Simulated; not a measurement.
# CaPt5: the cost of one run

Method: DFT PBE, scalar-relativistic, plane waves, PAW.

## Step 1: The system as given

Symmetry: P6/mmm, No. 191, hexagonal system. Conventional cell: a = 5.356 Å, b = 5.356 Å, c = 4.394 Å, α = 90.00°, β = 90.00°, γ = 120.00°. Ca (site symmetry 6/mmm) has 18 Pt at 3.09 to 3.46 Å as nearest neighbours. Pt (site symmetry -6m2) has 6 Pt at 2.69 Å as nearest neighbours. Around Pt (site symmetry mmm) lie 8 Pt at 2.68 to 2.69 Å.

Structure file:

```xyz
6
Lattice="5.3557 0.0000 0.0000 -2.6778 4.6381 0.0000 0.0000 0.0000 4.3944" Properties=species:S:1:pos:R:3 pbc="T T T"
Ca    0.0000    0.0000    0.0000
Pt    0.0000    3.0921    0.0000
Pt    2.6778    1.5460    0.0000
Pt    2.6778    0.0000    2.1972
Pt    1.3389    2.3191    2.1972
Pt   -1.3389    2.3191    2.1972
```

The structure comes from the Materials Project (structure only).

## Step 2: The base run

Contents of input.yaml:

```yaml
crystal:
  lattice:
    - [5.3556573295, 0.0, 0.0]
    - [-2.6778286648, 4.6381353014, 0.0]
    - [0.0, 0.0, 4.39442717]
  atoms:
    - { symbol: Ca, position: [0.0, 0.0, 0.0] }
    - { symbol: Pt, position: [0.33333333, 0.66666667, 0.0] }
    - { symbol: Pt, position: [0.66666667, 0.33333333, 0.0] }
    - { symbol: Pt, position: [0.5, 0.0, 0.5] }
    - { symbol: Pt, position: [0.5, 0.5, 0.5] }
    - { symbol: Pt, position: [0.0, 0.5, 0.5] }
basis:
  ecutwfc: 500
  fft_grid_basis: typed
kpoints:
  mp_grid: { grid: [9, 9, 8] }
hamiltonian:
  xc: pbe
  pseudopotentials: { kind: paw }
scf:
  occupations: { method: gaussian, width: 0.05 }
output:
  forces: true
  stress: true
  eigenvalues: true
  bader: true
  write_density: true
  volumetric_format: npy
  elf: true
```

The run is started by

```
> dft run input.yaml --threads 2 --pin off --max-ram 4096MiB --backend cpu --events-out ev --progress --plain --runs-dir out
```

What time and memory should one allow on 2 threads of Arm Neoverse N1, shared host?

About 53 s, with a peak of 0.61 GiB.
